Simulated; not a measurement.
**HfVS3: one candidate structure**

Where does HfVS3 go from the start given, tetragonal perovskite type (P4mm, No. 99)?

Method: DFT PBE, scalar-relativistic, plane waves, PAW.

**1. The structure to begin with**

It takes space group P4mm (No. 99, tetragonal). The conventional cell has a = 4.329 Å, b = 4.329 Å, c = 4.384 Å, α = 90.00°, β = 90.00°, γ = 90.00°. Hf (site symmetry 4mm) is surrounded by 12 S at 3.03 to 3.13 Å. Around V (site symmetry 4mm) lie 6 S at 2.02 to 2.37 Å. S (site symmetry 2mm) has 2 V at 2.17 Å and 4 Hf at 3.03 to 3.13 Å in its first shell of neighbours.

Coordinates:

```cif
data_structure
_symmetry_space_group_name_H-M 'P4mm'
_symmetry_Int_Tables_number 99
_cell_length_a 4.3294
_cell_length_b 4.3294
_cell_length_c 4.3837
_cell_angle_alpha 90.000
_cell_angle_beta 90.000
_cell_angle_gamma 90.000
_cell_volume 82.17
loop_
_atom_site_label
_atom_site_type_symbol
_atom_site_symmetry_multiplicity
_atom_site_Wyckoff_symbol
_atom_site_fract_x
_atom_site_fract_y
_atom_site_fract_z
_atom_site_occupancy
Hf1 Hf 1 a 0.00000 0.00000 0.00000 1
V1 V 1 b 0.50000 0.50000 0.51500 1
S1 S 1 b 0.50000 0.50000 0.97500 1
S2 S 2 c 0.00000 0.50000 0.48500 1
```

**2. Quick check of gap, pressure and forces**

Contents of input.yaml:

```yaml
crystal:
  lattice:
    - [4.3294142941, 0.0, 0.0]
    - [0.0, 4.3294142941, 0.0]
    - [0.0, 0.0, 4.3836676061]
  atoms:
    - { symbol: Hf, position: [0.0, 0.0, 0.0] }
    - { symbol: V, position: [0.5, 0.5, 0.515], spin: 2.0 }
    - { symbol: S, position: [0.5, 0.5, 0.975] }
    - { symbol: S, position: [0.0, 0.5, 0.485] }
    - { symbol: S, position: [0.5, 0.0, 0.485] }
basis:
  ecutwfc: 420
kpoints:
  mp_grid: { grid: [4, 4, 4] }
hamiltonian:
  xc: pbe
scf:
  occupations: { method: gaussian, width: 0.1 }
  lower_state_search: "off"
output:
  forces: true
  stress: true
  eigenvalues: true
  populations: true
magnetization:
  spin_polarized: true
```

On the command line:

```
$ dft run input.yaml --threads 1 --pin off --max-ram 2560MiB --backend cpu --events-out ev --progress --plain --runs-dir out
```

Standard output (excerpt; [...] marks lines left out):

```text
[...]
SCF converged after 20 iterations
Magnetization: 0.9040 μB (28.9520 up, 28.0480 down)
Absolute magnetization: 0.9723 μB (∫|ρ↑−ρ↓|, with the PAW one-centre terms)
Spin contamination: 0.0662 ħ² per cell (⟨S²⟩ above its minimum at these occupations)
Per-site moments (μB) at R_I (Å): [(-0.012758729728341656, 1.2515937967835138), (0.6281476216678747, 0.8318009282574749), (0.005725126495290966, 0.8318009282574749), (0.015000172314587064, 0.8945880110491354), (0.015000172314586927, 0.8945880110491354)]
Free energy (F): -21340.495101 eV
[...]
E sigma→0 (E₀):  -21340.482002 eV
Entropy (-TS):   -0.026197 eV (-5.239 meV/atom)
Fermi energy:    14.457452 eV
[...]
  atom   2  V      0.00000000     0.00000000    -2.77885790
  atom   3  S      0.00000000     0.00000000     3.94103476
  atom   4  S      0.00000000     0.00000000    -0.77575412
  atom   5  S      0.00000000     0.00000000    -0.77575412
[...]
--- Stress (GPa, compression-positive) ---
       15.280628       0.000000      -0.000000
        0.000000      15.280628       0.000000
       -0.000000       0.000000      17.928953
  P = ⅓ Tr σ = 16.1634 GPa (161.634 kbar)
--- Band table (eV; the first three rows and the last of 36) ---
[...]
--- Löwdin populations: 5 sites ---
  site symbol       q [e]    m [muB]
     0     Hf     25.3186    -0.0158
     1      V     12.6257     0.8623
     2      S      6.2116     0.0015
     3      S      6.2476     0.0159
     4      S      6.2476     0.0159
  spilling = 0.006121 (of n_electrons = 57.000000)
```

It took 5.8 s on 1 thread of AMD EPYC 9R45 (Zen 5), shared host; peak memory 0.44 GiB.

By site:

```tsv
atom	moment in the atom's sphere (μB)	Löwdin electrons
Hf1	-0.01	25.32
V2	0.63	12.63
S3	0.01	6.21
S4	0.02	6.25
S5	0.02	6.25
```

The Löwdin counts miss 0.35 of the 57 electrons, which the atomic orbitals do not span, so they are no charges.

The probe gives pressure 16.2 GPa, largest force 3.94 eV/Å, gap on this mesh none (metal). Stress or forces are large, so a loose relaxation on a coarse mesh comes first.

[end of part 1 of 3]
